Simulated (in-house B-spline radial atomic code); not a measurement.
**Cn⁺: excited configurations**

Wanted: excitation energies of Cn⁺ as differences of total energies (ΔSCF).

Program: in-house B-spline radial atomic code version 1. Level of theory: scalar-relativistic (spin-free one-electron X2C) Hartree-Fock (fractional occupations), spin-polarised, spherical fractional occupations, Fermi nucleus, basis-set limit. These are calculated values, not measurements, unless marked.

## (1) Starting point

- element: copernicium (Z = 112)
- charge: +1
- electrons: 111
- configuration: [Rn] 5f14 6d10 7s1
- Hamiltonian: scalar-relativistic (X2C)
- nucleus: Fermi, rms radius 6.072 fm

The outer shells:

[Rn] 5f14 6d10 7s1
```
[Rn] core
5f [↑↓][↑↓][↑↓][↑↓][↑↓][↑↓][↑↓]
6d [↑↓][↑↓][↑↓][↑↓][↑↓]
7s [↑ ]
```

Where spins are not typed, each open shell is filled with up spins first.

The configuration is taken from the isoelectronic series, and need not be the lowest at this charge.

## (2) The base configuration

Settings of the run:

```ini
Z = 112
electrons = 111.0
configuration = [Rn] 5f14 6d10 7s1
hamiltonian = x2c
method = hf,
spin_polarised = True
nucleus = fermi
rms_radius = 6.071585889341805
mass_number = 285
atomic_mass = 285.177227
speed_of_light = 137.035999084
```

The program writes no log. Results of the run, from its result record (rounded, main fields):

```text
{
  "status": "converged",
  "scf [iteration, energy, orbital gradient]": [
    [1, -47002.3533102, 3.26],
    [2, -47008.9588725, 0.323],
    [3, -47009.5374883, 0.111],
    [4, -47009.5710977, 0.0457],
    [5, -47009.575894, 0.00854],
    [6, -47009.5763001, 0.00105],
    [7, -47009.5763121, 0.000117],
    [8, -47009.5763127, 4.98e-05],
    [9, -47009.5763127, 2.16e-05],
    [10, -47009.5763128, 5.54e-06],
    [11, -47009.5763128, 5.69e-07]
  ],
  "energy [hartree]": {"total": -47009.5763128, "kinetic": 67050.594103, "nuclear": -130219.901958, "coulomb": 16862.520509, "exact_exchange": -702.788966773},
  "orbitals [hartree, bohr; first row names the columns]": [
    ["name", "occ", "eps", "<r>", "<r^2>", "<1/r>", "r_max"],
    ["1s up", 1.0, -7063.3482, 0.0087468, 0.00011683, 233.82, 0.0041196],
    ["1s down", 1.0, -7063.3437, 0.0087468, 0.00011683, 233.82, 0.0041196],
    ["2s up", 1.0, -1444.4962, 0.039896, 0.001967, 58.513, 0.033991],
    ["2s down", 1.0, -1444.4936, 0.039896, 0.001967, 58.513, 0.033991],
    ["2p up", 3.0, -1105.2217, 0.040305, 0.0020217, 32.9, 0.030566],
    ["2p down", 3.0, -1105.2217, 0.040305, 0.0020217, 32.9, 0.030566],
    ["3s up", 1.0, -391.24311, 0.1066, 0.013197, 19.503, 0.099448],
    ["3s down", 1.0, -391.24034, 0.1066, 0.013197, 19.503, 0.099449],
    ["3p up", 3.0, -299.86012, 0.11527, 0.015576, 12.918, 0.10673],
    ["3p down", 3.0, -299.85949, 0.11527, 0.015576, 12.918, 0.10673],
    ["3d up", 5.0, -236.47541, 0.1082, 0.013687, 11.075, 0.089313],
    ["3d down", 5.0, -236.47538, 0.1082, 0.013687, 11.075, 0.089313],
    ["4s up", 1.0, -113.86597, 0.2292, 0.05953, 7.9769, 0.22102],
    ["4s down", 1.0, -113.86256, 0.2292, 0.059533, 7.9765, 0.22103],
    ["4p up", 3.0, -83.885088, 0.25455, 0.073818, 5.8197, 0.24467],
    ["4p down", 3.0, -83.884129, 0.25455, 0.073817, 5.8198, 0.24467],
    ["4d up", 5.0, -59.78091, 0.26551, 0.081121, 5.0365, 0.24971],
    ["4d down", 5.0, -59.780606, 0.2655, 0.08112, 5.0365, 0.24971],
    ["5s up", 1.0, -30.420643, 0.4568, 0.23344, 3.5392, 0.44206],
    ["5s down", 1.0, -30.41528, 0.45686, 0.2335, 3.5382, 0.44211],
    ["5p up", 3.0, -20.370447, 0.52202, 0.30584, 2.7127, 0.5005],
    ["5p down", 3.0, -20.368746, 0.52194, 0.30575, 2.7132, 0.50046],
    ["4f up", 7.0, -38.534216, 0.25246, 0.073402, 4.6318, 0.21047],
    ["4f down", 7.0, -38.533903, 0.25246, 0.073402, 4.6318, 0.21047],
    ["5d up", 5.0, -11.526432, 0.5936, 0.39899, 2.2673, 0.55471],
    ["5d down", 5.0, -11.524908, 0.59356, 0.39894, 2.2676, 0.55464],
    ["6s up", 1.0, -6.0108157, 0.94376, 0.99476, 1.5321, 0.88248],
    ["6s down", 1.0, -5.9978317, 0.94569, 0.99867, 1.5272, 0.88376],
    ["6p up", 3.0, -3.1729895, 1.1705, 1.5396, 1.1345, 1.0585],
    ["6p down", 3.0, -3.1666169, 1.1632, 1.5176, 1.1409, 1.0571],
    ["5f up", 7.0, -3.5560014, 0.71033, 0.58637, 1.8212, 0.61389],
    ["5f down", 7.0, -3.5548889, 0.71034, 0.58631, 1.8211, 0.61384],
    ["6d up", 5.0, -0.83544049, 1.6962, 3.33, 0.76303, 1.3872],
    ["6d down", 5.0, -0.81026725, 1.6757, 3.2493, 0.77342, 1.3764],
    ["7s up", 1.0, -0.77355474, 2.3868, 6.4284, 0.5501, 2.0753]
  ],
  "sum_r [bohr^k]": {"-1": 1265.055, "1": 58.56439, "2": 67.66397}
}
```

Wall time 0.97 s (1 thread, shared host).

## (3) [Rn] 5f14 6d10 8s1

The settings differ from step 2 so:

```diff
@@ -2,3 +2,3 @@
 electrons = 111.0
-configuration = [Rn] 5f14 6d10 7s1
+configuration = [Rn] 5f14 6d10 8s1
 hamiltonian = x2c
```

From the record:

```text
{
  "status": "converged",
  "iterations": 12,
  "energy [hartree]": {"total": -47009.0755571, "kinetic": 67049.0022912, "nuclear": -130197.105865, "coulomb": 16841.6450859, "exact_exchange": -702.617068762},
  "orbitals [hartree, bohr; first row names the columns]": [
    ["name", "occ", "eps", "<r>"],
    ["1s up", 1.0, -7063.539, 0.0087468],
    ["1s down", 1.0, -7063.5383, 0.0087468],
    ["2s up", 1.0, -1444.683, 0.039896],
    ["2s down", 1.0, -1444.6826, 0.039896],
    ["2p up", 3.0, -1105.4104, 0.040305],
    ["2p down", 3.0, -1105.4103, 0.040305],
    ["3s up", 1.0, -391.42968, 0.1066],
    ["3s down", 1.0, -391.42928, 0.1066],
    ["3p up", 3.0, -300.04853, 0.11527],
    ["3p down", 3.0, -300.04842, 0.11527],
    ["3d up", 5.0, -236.66414, 0.1082],
    ["3d down", 5.0, -236.66408, 0.1082],
    ["4s up", 1.0, -114.05255, 0.2292],
    ["4s down", 1.0, -114.05202, 0.2292],
    ["4p up", 3.0, -84.07382, 0.25455],
    ["4p down", 3.0, -84.073625, 0.25455],
    ["4d up", 5.0, -59.97032, 0.2655],
    ["4d down", 5.0, -59.970197, 0.2655],
    ["5s up", 1.0, -30.606096, 0.45685],
    ["5s down", 1.0, -30.60521, 0.45686],
    ["5p up", 3.0, -20.559134, 0.52194],
    ["5p down", 3.0, -20.558747, 0.52194],
    ["4f up", 7.0, -38.72341, 0.25246],
    ["4f down", 7.0, -38.723328, 0.25246],
    ["5d up", 5.0, -11.715276, 0.59353],
    ["5d down", 5.0, -11.714917, 0.59353],
    ["6s up", 1.0, -6.1904809, 0.9458],
    ["6s down", 1.0, -6.1882967, 0.94602],
    ["6p up", 3.0, -3.3619477, 1.1642],
    ["6p down", 3.0, -3.360529, 1.1636],
    ["5f up", 7.0, -3.7448144, 0.71044],
    ["5f down", 7.0, -3.7445217, 0.71043],
    ["6d up", 5.0, -1.0045122, 1.6515],
    ["6d down", 5.0, -1.0021501, 1.6514],
    ["8s up", 1.0, -0.25442882, 6.0997]
  ],
  "sum_r [bohr^k]": {"-1": 1264.846, "1": 61.9175, "2": 100.8781},
  "energy_minus_base [hartree]": 0.500755689
}
```

Run time: 0.87 s. Hardware: 1 thread, shared host.

energy_minus_base is the energy less that of the reference run.

Radial density 4πr²n(r) and radial functions P(r) = rR(r):

```
r (bohr)      4πr²n  6d down    8s up
 0.00168      160.7   0.0001   0.0337
 0.00276      195.8   0.0005   0.0349
 0.00453      204.1   0.0016   0.0303
 0.00745      174.5   0.0053   0.0158
  0.0123      147.9   0.0172  -0.0099
  0.0202      196.3   0.0500  -0.0356
  0.0332      233.3   0.1222  -0.0299
  0.0545      182.1   0.2133   0.0257
  0.0897      234.1   0.1653   0.0457
   0.147      158.5  -0.1633  -0.0519
   0.243      170.2  -0.2333  -0.0129
   0.399      72.91   0.3546   0.0924
   0.656      57.77   0.1502  -0.1179
    1.08      23.42  -0.7532  -0.0106
    1.77      7.909  -0.7752   0.2461
    2.92     0.8546  -0.2891  -0.0001
    4.80     0.2127  -0.0363  -0.4467
    7.89     0.1145  -0.0008  -0.3384
    13.0   0.002081   0.0000  -0.0456
    21.3  3.077e-07   0.0000  -0.0006
```

Clear maxima of the radial density (full grid of the record): 0.0035, 0.033, 0.090, 0.19, 0.51, 6.2 bohr.

## (4) All configurations in order

| net move | configuration | 2|M_S|+1 | energy above the reference (eV) | largest <r> (bohr) |
| --- | --- | --- | --- | --- |
| 7s → 8s | [Rn] 5f14 6d10 8s1 | 2 | 13.626 | 6.10 |

The promotion costs 13.626 eV. These are spherical averages at the typed spins, not spectroscopic levels.

Members of this set that are not shown: 13 used exact exchange with fractional occupations of an open shell, which is unsound here.
